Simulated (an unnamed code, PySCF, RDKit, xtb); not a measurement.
# C3H9FGe: which of the isomers drawn lies lowest?, part 2 of 2

Which of a sample of isomers of C3H9FGe is the most stable in the gas at 298.15 K, and what are its properties? 

xtb, the unnamed code and PySCF; isolated molecules.

### 11 c273b at CCSD(T)/def2-SVP

input.yaml

```yaml
crystal:
  periodic: [false, false, false]
  atoms:
    - symbol: C
      position_ang: [-0.475674, -1.980970, 1.663124]
    - symbol: C
      position_ang: [-0.275844, -0.471285, 1.795427]
    - symbol: C
      position_ang: [-0.256882, 2.366596, 0.183107]
    - symbol: F
      position_ang: [-1.699231, -0.050056, -0.740084]
    - symbol: Ge
      position_ang: [-0.213303, 0.430600, 0.069672]
    - symbol: H
      position_ang: [-1.393813, -2.207686, 1.098748]
    - symbol: H
      position_ang: [0.363580, -2.454156, 1.127413]
    - symbol: H
      position_ang: [-0.555651, -2.469164, 2.647931]
    - symbol: H
      position_ang: [0.653146, -0.234139, 2.344514]
    - symbol: H
      position_ang: [-1.100691, -0.011741, 2.368130]
    - symbol: H
      position_ang: [0.919520, -0.094906, -0.834599]
    - symbol: H
      position_ang: [0.663569, 2.746649, 0.653046]
    - symbol: H
      position_ang: [-1.118191, 2.687518, 0.787997]
    - symbol: H
      position_ang: [-0.346181, 2.810489, -0.819285]
basis:
  gaussian:
    orbitals: def2-SVP
correlation:
  method: ccsd_t
  frozen_orbitals: {H: 0, C: 1, Ge: 9, F: 1}
```

The run is started by

```console
dft run input.yaml --threads 2 --pin off --max-ram 4350MiB --events-out events.jsonl --progress --plain --runs-dir runs
```

Output (excerpt; [...] marks lines left out):

```text
Warning: RAYON_NUM_THREADS=2 ignored (pool sized by the plan → 2); use --threads N
Functional definition: HF
  name "HF"
[...]
1349 factors; integrals over basis functions are off by at most 1.1e-3 eV
[...]
mean field -62403.04485419 eV, -2293.2696000885 hartree, gradient 9.0e-7 eV, S^2 0.000000; 0 other end points of the search recorded, 0 dependent functions left out
13 core orbitals not correlated: weight in the atoms' cores, before any rotation towards them, 1.000 or more for the frozen orbitals, at most 0.000 for the correlated occupied ones
reference -62403.04485419 eV, -2293.2696000885 hartree; 21, 21 occupied and 99, 99 virtual orbitals, 1349 factors
second order -23.25955182 eV of doubles, -0.00000000 eV of singles
cycle   1  -23.82616112 eV  change   -5.7e-1 eV  update   1.1e-1
[...]
cycle   8  -24.56505283 eV  change   -2.2e-6 eV  update   3.1e-5
perturbative correction -0.63324897 eV, -0.0232714705 hartree
Total energy: -62428.24315600 eV, -2294.1956205998 hartree
```

It took 59 s on 2 threads of Intel Xeon at 2.50GHz (Skylake/Cascade Lake), shared host; peak memory 0.97 GiB.

### 12 Putting it together

Energies in kcal/mol from c935b; G adds the thermal terms to the CCSD(T)/def2-SVP + MP2/def2-TZVPP - MP2/def2-SVP energy. The columns left of the relaxed level are at the tight-binding geometries.

| label | SMILES | spin | GFN2-xTB | HF/STO-3G | r2SCAN-D4/def2-SVP | r2SCAN-D4/def2-SVP, relaxed | HF/def2-SVP | MP2/def2-SVP | CCSD(T)/def2-SVP + MP2/def2-TZVPP - MP2/def2-SVP | G | share at equilibrium | T1 |
| --- | --- | --- | --- | --- | --- | --- | --- | --- | --- | --- | --- | --- |
| c935b | [CH3][Ge]([CH3])([CH3])[F] | singlet | 0.0 | 0.0 | 0.0 | 0.0 | 0.0 | 0.0 | 0.0 | 0.0 | 100.0 % | 0.009 |
| c273b | C[CH2][Ge@H]([CH3])[F] | singlet | -0.2 | 11.2 | 10.3 | 10.5 | 9.6 | 9.8 | 12.2 | 12.1 | < 0.1 % | 0.010 |
| c273a | C[CH2][Ge@H]([CH3])[F] | singlet | -0.3 | 11.0 | 10.9 | 11.0 | 10.1 | 10.2 | 12.4 | 12.4 | < 0.1 % | 0.010 |

Lowest found: c935b, `[CH3][Ge]([CH3])([CH3])[F]`, a singlet. Bond lengths: C1–Ge5 1.942 Å, C2–Ge5 1.942 Å, C3–Ge5 1.942 Å, F4–Ge5 1.762 Å, C1–H6 1.100 Å, C1–H7 1.101 Å, C1–H8 1.100 Å, C2–H9 1.101 Å, C2–H10 1.100 Å, C2–H11 1.100 Å, C3–H12 1.100 Å, C3–H13 1.101 Å, C3–H14 1.100 Å. Some angles: C1–Ge5–C2 113.1°, C1–Ge5–C3 113.1°, C1–Ge5–F4 105.5°, C2–Ge5–C3 113.2°, C2–Ge5–F4 105.5°, C3–Ge5–F4 105.5°, Ge5–C1–H6 110.4°, Ge5–C1–H7 110.7°, Ge5–C1–H8 110.4°, Ge5–C2–H9 110.7°.

```xyz
14

C     0.0247    0.6751    0.4644
C    -2.7974   -0.7709    1.1351
C    -2.2905    0.5121   -1.7980
F    -0.8405   -1.8507   -0.7900
Ge   -1.4951   -0.3137   -0.2308
H     0.7764    0.8264   -0.3248
H    -0.2905    1.6618    0.8387
H     0.4947    0.1230    1.2922
H    -3.2601    0.1374    1.5521
H    -3.5921   -1.4027    0.7107
H    -2.3140   -1.3229    1.9552
H    -1.5290    0.6675   -2.5770
H    -2.7316    1.4885   -1.5426
H    -3.0832   -0.1310   -2.2089
```

### 13 Density, orbitals and dipole (PBE0/def2-SVPD)

input.yaml

```yaml
crystal:
  periodic: [false, false, false]
  atoms:
    - {symbol: C, position_ang: [0.024696, 0.675071, 0.464428]}
    - {symbol: C, position_ang: [-2.797356, -0.770922, 1.135121]}
    - {symbol: C, position_ang: [-2.290460, 0.512100, -1.797997]}
    - {symbol: F, position_ang: [-0.840463, -1.850652, -0.790022]}
    - {symbol: Ge, position_ang: [-1.495087, -0.313676, -0.230794]}
    - {symbol: H, position_ang: [0.776430, 0.826356, -0.324780]}
    - {symbol: H, position_ang: [-0.290532, 1.661819, 0.838692]}
    - {symbol: H, position_ang: [0.494662, 0.123016, 1.292190]}
    - {symbol: H, position_ang: [-3.260070, 0.137435, 1.552124]}
    - {symbol: H, position_ang: [-3.592072, -1.402689, 0.710723]}
    - {symbol: H, position_ang: [-2.313960, -1.322854, 1.955203]}
    - {symbol: H, position_ang: [-1.529048, 0.667523, -2.577050]}
    - {symbol: H, position_ang: [-2.731587, 1.488471, -1.542623]}
    - {symbol: H, position_ang: [-3.083236, -0.130962, -2.208862]}
basis:
  gaussian:
    orbitals: def2-SVPD
magnetization:
  spin_polarized: false
  initial_magnetization: 0
hamiltonian:
  xc: {name: PBE0}
output:
  forces: true
  orbitals: {seedname: orbitals}
```

The run is started by

```console
dft run input.yaml --threads 2 --pin off --max-ram 4350MiB --events-out events.jsonl --progress --plain --runs-dir runs
```

Output (excerpt; [...] marks lines left out):

```text
Warning: RAYON_NUM_THREADS=2 ignored (pool sized by the plan → 2); use --threads N
Functional definition: PBE0
  name "PBE0"
[...]
1712 factors; their error is unknown
[...]
mean field -62470.05132235 eV, -2295.7320423747 hartree, gradient 2.7e-5 eV, S^2 0.000000; 0 other end points of the search recorded, 0 dependent functions left out
[...]
reference -62470.05136305 eV, -2295.7320438703 hartree; 34, 34 occupied and 159, 159 virtual orbitals, 1712 factors
[...]
Atom 9 at    -3.592072    -1.402689     0.710723 Å, force     0.042339     0.032948     0.025398 eV/Å
Atom 10 at    -2.313960    -1.322854     1.955203 Å, force    -0.028360     0.028986    -0.043250 eV/Å
Atom 11 at    -1.529048     0.667523    -2.577050 Å, force    -0.042913    -0.008210     0.040171 eV/Å
Atom 12 at    -2.731587     1.488471    -1.542623 Å, force     0.028016    -0.056880    -0.005036 eV/Å
Atom 13 at    -3.083236    -0.130962    -2.208862 Å, force     0.042911     0.035927     0.019822 eV/Å
Dipole moment:    -0.211862     0.497446     0.180997 e Å
```

It took 16 s on 2 threads of Intel Xeon at 2.50GHz (Skylake/Cascade Lake), shared host; peak memory 0.64 GiB.

### 14 Electronic excitations (TD-CAM-B3LYP/def2-SVPD)

An in-house driver calls PySCF's response routines at TD-CAM-B3LYP/def2-SVPD; it has no typed input.

Output:

```text
coarse grid: 50504 points
cycle   1  E = -2296.1651207071  dE = -5.322e-01  |g| = 7.362e-01  |ddm| = 4.537e+00
cycle   2  E = -2296.1166034247  dE =  4.852e-02  |g| = 9.799e-01  |ddm| = 1.631e+00
cycle   3  E = -2296.2565861364  dE = -1.400e-01  |g| = 9.986e-02  |ddm| = 8.252e-01
cycle   4  E = -2296.2583763540  dE = -1.790e-03  |g| = 2.876e-02  |ddm| = 1.392e-01
cycle   5  E = -2296.2585218737  dE = -1.455e-04  |g| = 5.024e-03  |ddm| = 3.175e-02
cycle   6  E = -2296.2585259233  dE = -4.050e-06  |g| = 1.343e-03  |ddm| = 6.854e-03
final grid: 106616 points
cycle   7  E = -2296.2584742015  dE = -2.266e-07  |g| = 1.149e-03  |ddm| = 5.328e-03
cycle   8  E = -2296.2584742297  dE = -2.815e-08  |g| = 1.116e-03  |ddm| = 2.341e-03
cycle   9  E = -2296.2584744354  dE = -2.057e-07  |g| = 1.387e-04  |ddm| = 1.129e-03
cycle  10  E = -2296.2584744384  dE = -3.057e-09  |g| = 1.458e-05  |ddm| = 1.143e-04
cycle  11  E = -2296.2584744385  dE = -8.231e-11  |g| = 3.761e-06  |ddm| = 4.408e-05
converged SCF energy = -2296.2584744385

Static polarisability (au): isotropic 66.640, principal 59.289 70.313 70.319

Singlet excitations
state   eV       nm        f      main configurations
  1   7.9731    155.5   0.11573   H->L 0.87
  2   7.9733    155.5   0.11586   H-1->L 0.87
  3   8.4369    147.0   0.00179   H-1->L+3 0.83
  4   8.4370    147.0   0.00178   H->L+3 0.83
  5   9.0056    137.7   0.01813   H->L+1 0.47, H-1->L+2 0.47
  6   9.1582    135.4   0.02331   H->L+2 0.37, H-1->L+1 0.37
  7   9.1583    135.4   0.02330   H-1->L+2 0.37, H->L+1 0.37
  8   9.1664    135.3   0.00000   H-1->L+1 0.46, H->L+2 0.45

Triplet excitations (Tamm-Dancoff, eV): 7.7167 7.7168 8.0963
```

The roots found:

| excited state | energy (eV) | strength |
| --- | --- | --- |
| 1 | 7.973 | 0.1157 |
| 2 | 7.973 | 0.1159 |
| 3 | 8.437 | 0.0018 |
| 4 | 8.437 | 0.0018 |
| 5 | 9.006 | 0.0181 |
| 6 | 9.158 | 0.0233 |
| 7 | 9.158 | 0.0233 |
| 8 | 9.166 | 0.0000 |

### 15 NMR shieldings (GIAO PBE0/pcSseg-1)

An in-house driver calls PySCF's response routines at GIAO PBE0/pcSseg-1; it has no typed input.

Output:

```text
coarse grid: 50504 points
cycle   1  E = -2295.7594062474  dE = -6.071e-01  |g| = 1.110e+00  |ddm| = 3.236e+00
cycle   2  E = -2295.6307513416  dE =  1.287e-01  |g| = 1.435e+00  |ddm| = 1.539e+00
cycle   3  E = -2295.8931833425  dE = -2.624e-01  |g| = 2.060e-01  |ddm| = 1.056e+00
cycle   4  E = -2295.8992620779  dE = -6.079e-03  |g| = 6.328e-02  |ddm| = 1.682e-01
cycle   5  E = -2295.8999062890  dE = -6.442e-04  |g| = 4.333e-03  |ddm| = 4.375e-02
cycle   6  E = -2295.8999095271  dE = -3.238e-06  |g| = 2.013e-03  |ddm| = 6.906e-03
final grid: 106616 points
cycle   7  E = -2295.8999088081  dE = -9.080e-08  |g| = 2.174e-03  |ddm| = 4.329e-03
cycle   8  E = -2295.8999087440  dE =  6.409e-08  |g| = 2.431e-03  |ddm| = 3.689e-03
cycle   9  E = -2295.8999096515  dE = -9.075e-07  |g| = 1.263e-04  |ddm| = 1.784e-03
cycle  10  E = -2295.8999096548  dE = -3.221e-09  |g| = 3.908e-05  |ddm| = 1.179e-04
cycle  11  E = -2295.8999096550  dE = -2.346e-10  |g| = 2.495e-06  |ddm| = 2.894e-05
converged SCF energy = -2295.8999096550

GIAO shielding tensors (ppm)
atom      isotropic    diamagn.    paramagn.     s11        s22        s33       span
  0 C      183.213     255.575     -72.361    173.521    183.000    193.119     19.598
  1 C      183.207     253.842     -70.636    173.533    182.967    193.120     19.587
  2 C      183.201     254.022     -70.821    173.540    182.949    193.115     19.575
  3 F      388.824     479.181     -90.358    377.322    394.500    394.649     17.327
  4 Ge    1169.999    2755.454   -1585.455   1116.568   1116.644   1276.784    160.216
  5 H       30.682      32.663      -1.981     25.833     27.917     38.297     12.464
  6 H       31.185      31.373      -0.189     26.608     28.195     38.751     12.144
  7 H       30.682      32.305      -1.623     25.830     27.921     38.295     12.465
  8 H       31.184      29.321       1.863     26.607     28.195     38.749     12.142
  9 H       30.683      27.656       3.027     25.829     27.924     38.295     12.466
 10 H       30.682      30.643       0.039     25.835     27.915     38.297     12.462
 11 H       30.682      31.185      -0.503     25.831     27.921     38.295     12.464
 12 H       31.183      29.527       1.656     26.607     28.195     38.748     12.141
 13 H       30.683      27.838       2.845     25.833     27.918     38.298     12.465
```

Isotropic shieldings, averaged over atoms that the bond graph makes equivalent (absolute, not shifts):

| atoms | shielding (ppm) |
| --- | --- |
| C1, C2, C3 | 183.2 |
| F4 | 388.8 |
| Ge5 | 1170.0 |
| H6, H7, H8, H9, H10, H11, H12, H13, H14 | 30.85 |

### 16 The cation at the same geometry (PBE0/def2-SVPD)

input.yaml

```yaml
crystal:
  periodic: [false, false, false]
  atoms:
    - symbol: C
      position_ang: [0.024696, 0.675071, 0.464428]
    - symbol: C
      position_ang: [-2.797356, -0.770922, 1.135121]
    - symbol: C
      position_ang: [-2.290460, 0.512100, -1.797997]
    - symbol: F
      position_ang: [-0.840463, -1.850652, -0.790022]
    - symbol: Ge
      position_ang: [-1.495087, -0.313676, -0.230794]
    - symbol: H
      position_ang: [0.776430, 0.826356, -0.324780]
    - symbol: H
      position_ang: [-0.290532, 1.661819, 0.838692]
    - symbol: H
      position_ang: [0.494662, 0.123016, 1.292190]
    - symbol: H
      position_ang: [-3.260070, 0.137435, 1.552124]
    - symbol: H
      position_ang: [-3.592072, -1.402689, 0.710723]
    - symbol: H
      position_ang: [-2.313960, -1.322854, 1.955203]
    - symbol: H
      position_ang: [-1.529048, 0.667523, -2.577050]
    - symbol: H
      position_ang: [-2.731587, 1.488471, -1.542623]
    - symbol: H
      position_ang: [-3.083236, -0.130962, -2.208862]
basis:
  gaussian:
    orbitals: def2-SVPD
total_charge: 1
magnetization:
  spin_polarized: true
  initial_magnetization: 1
hamiltonian:
  xc: pbe0
```

The run is started by

```console
dft run input.yaml --threads 2 --pin off --max-ram 4350MiB --events-out events.jsonl --progress --plain --runs-dir runs
```

Output (excerpt; [...] marks lines left out):

```text
Warning: RAYON_NUM_THREADS=2 ignored (pool sized by the plan → 2); use --threads N
Functional definition: PBE0
  name "PBE0"
[...]
1712 factors; their error is unknown
[...]
mean field -62459.53180841 eV, -2295.3454573678 hartree, gradient 2.9e-6 eV, S^2 0.755900; 6 other end points of the search recorded, 0 dependent functions left out
reference -62459.53184537 eV, -2295.3454587259 hartree; 34, 33 occupied and 159, 160 virtual orbitals, 1712 factors
Total energy: -62459.53184537 eV, -2295.3454587259 hartree
```

Wall time 2.8 min (2 threads of Intel Xeon at 2.50GHz (Skylake/Cascade Lake), shared host); peak memory 1.2 GiB.

Difference from the parent: 10.52 eV.

### 17 The anion at the same geometry (PBE0/def2-SVPD)

input.yaml

```yaml
crystal:
  periodic: [false, false, false]
  atoms:
    - {symbol: C, position_ang: [0.024696, 0.675071, 0.464428]}
    - {symbol: C, position_ang: [-2.797356, -0.770922, 1.135121]}
    - {symbol: C, position_ang: [-2.290460, 0.512100, -1.797997]}
    - {symbol: F, position_ang: [-0.840463, -1.850652, -0.790022]}
    - {symbol: Ge, position_ang: [-1.495087, -0.313676, -0.230794]}
    - {symbol: H, position_ang: [0.776430, 0.826356, -0.324780]}
    - {symbol: H, position_ang: [-0.290532, 1.661819, 0.838692]}
    - {symbol: H, position_ang: [0.494662, 0.123016, 1.292190]}
    - {symbol: H, position_ang: [-3.260070, 0.137435, 1.552124]}
    - {symbol: H, position_ang: [-3.592072, -1.402689, 0.710723]}
    - {symbol: H, position_ang: [-2.313960, -1.322854, 1.955203]}
    - {symbol: H, position_ang: [-1.529048, 0.667523, -2.577050]}
    - {symbol: H, position_ang: [-2.731587, 1.488471, -1.542623]}
    - {symbol: H, position_ang: [-3.083236, -0.130962, -2.208862]}
basis:
  gaussian: {orbitals: def2-SVPD}
total_charge: -1
magnetization: {spin_polarized: true, initial_magnetization: 1}
hamiltonian: {xc: {name: PBE0}}
scf: {lower_state_search: off}
```

The run is started by

```console
dft run input.yaml --threads 2 --pin off --max-ram 4350MiB --events-out events.jsonl --progress --plain --runs-dir runs
```

Output (excerpt; [...] marks lines left out):

```text
Warning: RAYON_NUM_THREADS=2 ignored (pool sized by the plan → 2); use --threads N
Functional definition: PBE0
  name "PBE0"
[...]
1712 factors; their error is unknown
[...]
mean field -62468.64075593 eV, -2295.6802050148 hartree, gradient 5.8e-6 eV, S^2 0.750299; 0 other end points of the search recorded, 0 dependent functions left out
reference -62468.64080259 eV, -2295.6802067295 hartree; 35, 34 occupied and 158, 159 virtual orbitals, 1712 factors
Total energy: -62468.64080259 eV, -2295.6802067295 hartree
Checks for a lower state left out: stability, starts, cluster_reference, orbital_swaps, neighbouring_geometries, increment
```

Wall time 17 s (2 threads of Intel Xeon at 2.50GHz (Skylake/Cascade Lake), shared host); peak memory 0.74 GiB.

Parent less the species with the added electron: -1.41 eV. The extra electron isn't bound at this geometry, so the number measures the basis, not the molecule.

### 18 The triplet at the same geometry (PBE0/def2-SVPD)

input.yaml: that of step 17 with these lines changed.

```diff
@@ -18,6 +18,8 @@
 basis:
-  gaussian: {orbitals: def2-SVPD}
-total_charge: -1
-magnetization: {spin_polarized: true, initial_magnetization: 1}
-hamiltonian: {xc: {name: PBE0}}
-scf: {lower_state_search: off}
+  gaussian:
+    orbitals: def2-SVPD
+magnetization:
+  spin_polarized: true
+  initial_magnetization: 2
+hamiltonian:
+  xc: pbe0
```

The run is started by

```console
dft run input.yaml --threads 2 --pin off --max-ram 4350MiB --events-out events.jsonl --progress --plain --runs-dir runs
```

Output (excerpt; [...] marks lines left out):

```text
Warning: RAYON_NUM_THREADS=2 ignored (pool sized by the plan → 2); use --threads N
Functional definition: PBE0
  name "PBE0"
[...]
1712 factors; their error is unknown
[...]
mean field -62462.39781591 eV, -2295.4507812007 hartree, gradient 9.2e-6 eV, S^2 2.005181; 8 other end points of the search recorded, 0 dependent functions left out
reference -62462.39786590 eV, -2295.4507830377 hartree; 35, 33 occupied and 158, 160 virtual orbitals, 1712 factors
Total energy: -62462.39786590 eV, -2295.4507830377 hartree
```

Run time: 3.3 min. Hardware: 2 threads of Intel Xeon at 2.50GHz (Skylake/Cascade Lake), shared host; peak memory 1.2 GiB.

It lies 7.65 eV above the singlet.

### 19 What came out

This closing draws on all 2 parts.

```
                                           quantity                                                                     value
                             lowest structure found                                       [CH3][Ge]([CH3])([CH3])[F], singlet
                                      next finalist                C[CH2][Ge@H]([CH3])[F], singlet, 12.1 kcal/mol higher in G
          share at equilibrium, among the finalists                                                                   100.0 %
                                             funnel  31 starts, 30 minima at GFN2-xTB, 10 screening runs, 5 relaxed, 3 ranked
                     dipole moment (PBE0/def2-SVPD)                                                                    2.74 D
                       HOMO energy (PBE0/def2-SVPD)                                                                  -8.54 eV
                       LUMO energy (PBE0/def2-SVPD)                                                                   0.32 eV
                     HOMO–LUMO gap (PBE0/def2-SVPD)                                                                   8.87 eV
         lowest excitation (TD-CAM-B3LYP/def2-SVPD)                                                       7.97 eV (f = 0.116)
lowest triplet excitation, same level, Tamm-Dancoff                                                                   7.72 eV
                         vertical ionisation energy                                                                  10.52 eV
                         vertical electron affinity                        -1.41 eV (unbound: the value depends on the basis)
                      vertical triplet less singlet                                                                  +7.65 eV
```

**Reading.** `[CH3][Ge]([CH3])([CH3])[F]` comes out lowest. Among the finalists first place is clear (12.1 kcal/mol); structures outside the list aren't covered. HF/STO-3G, r2SCAN-D4/def2-SVP, r2SCAN-D4/def2-SVP, relaxed, HF/def2-SVP and MP2/def2-SVP already put its bonding pattern lowest among the structures in one piece; GFN2-xTB favours the singlet CC[CH2][GeH2][F] (c618b, not a finalist). 2 minima inside the window were never screened. The search is not exhaustive (a finite list of starts, one conformer a finalist), so a lower isomer can't be ruled out. The lowest isomer need not be the one that is made and kept in a bottle, which depends on barriers.
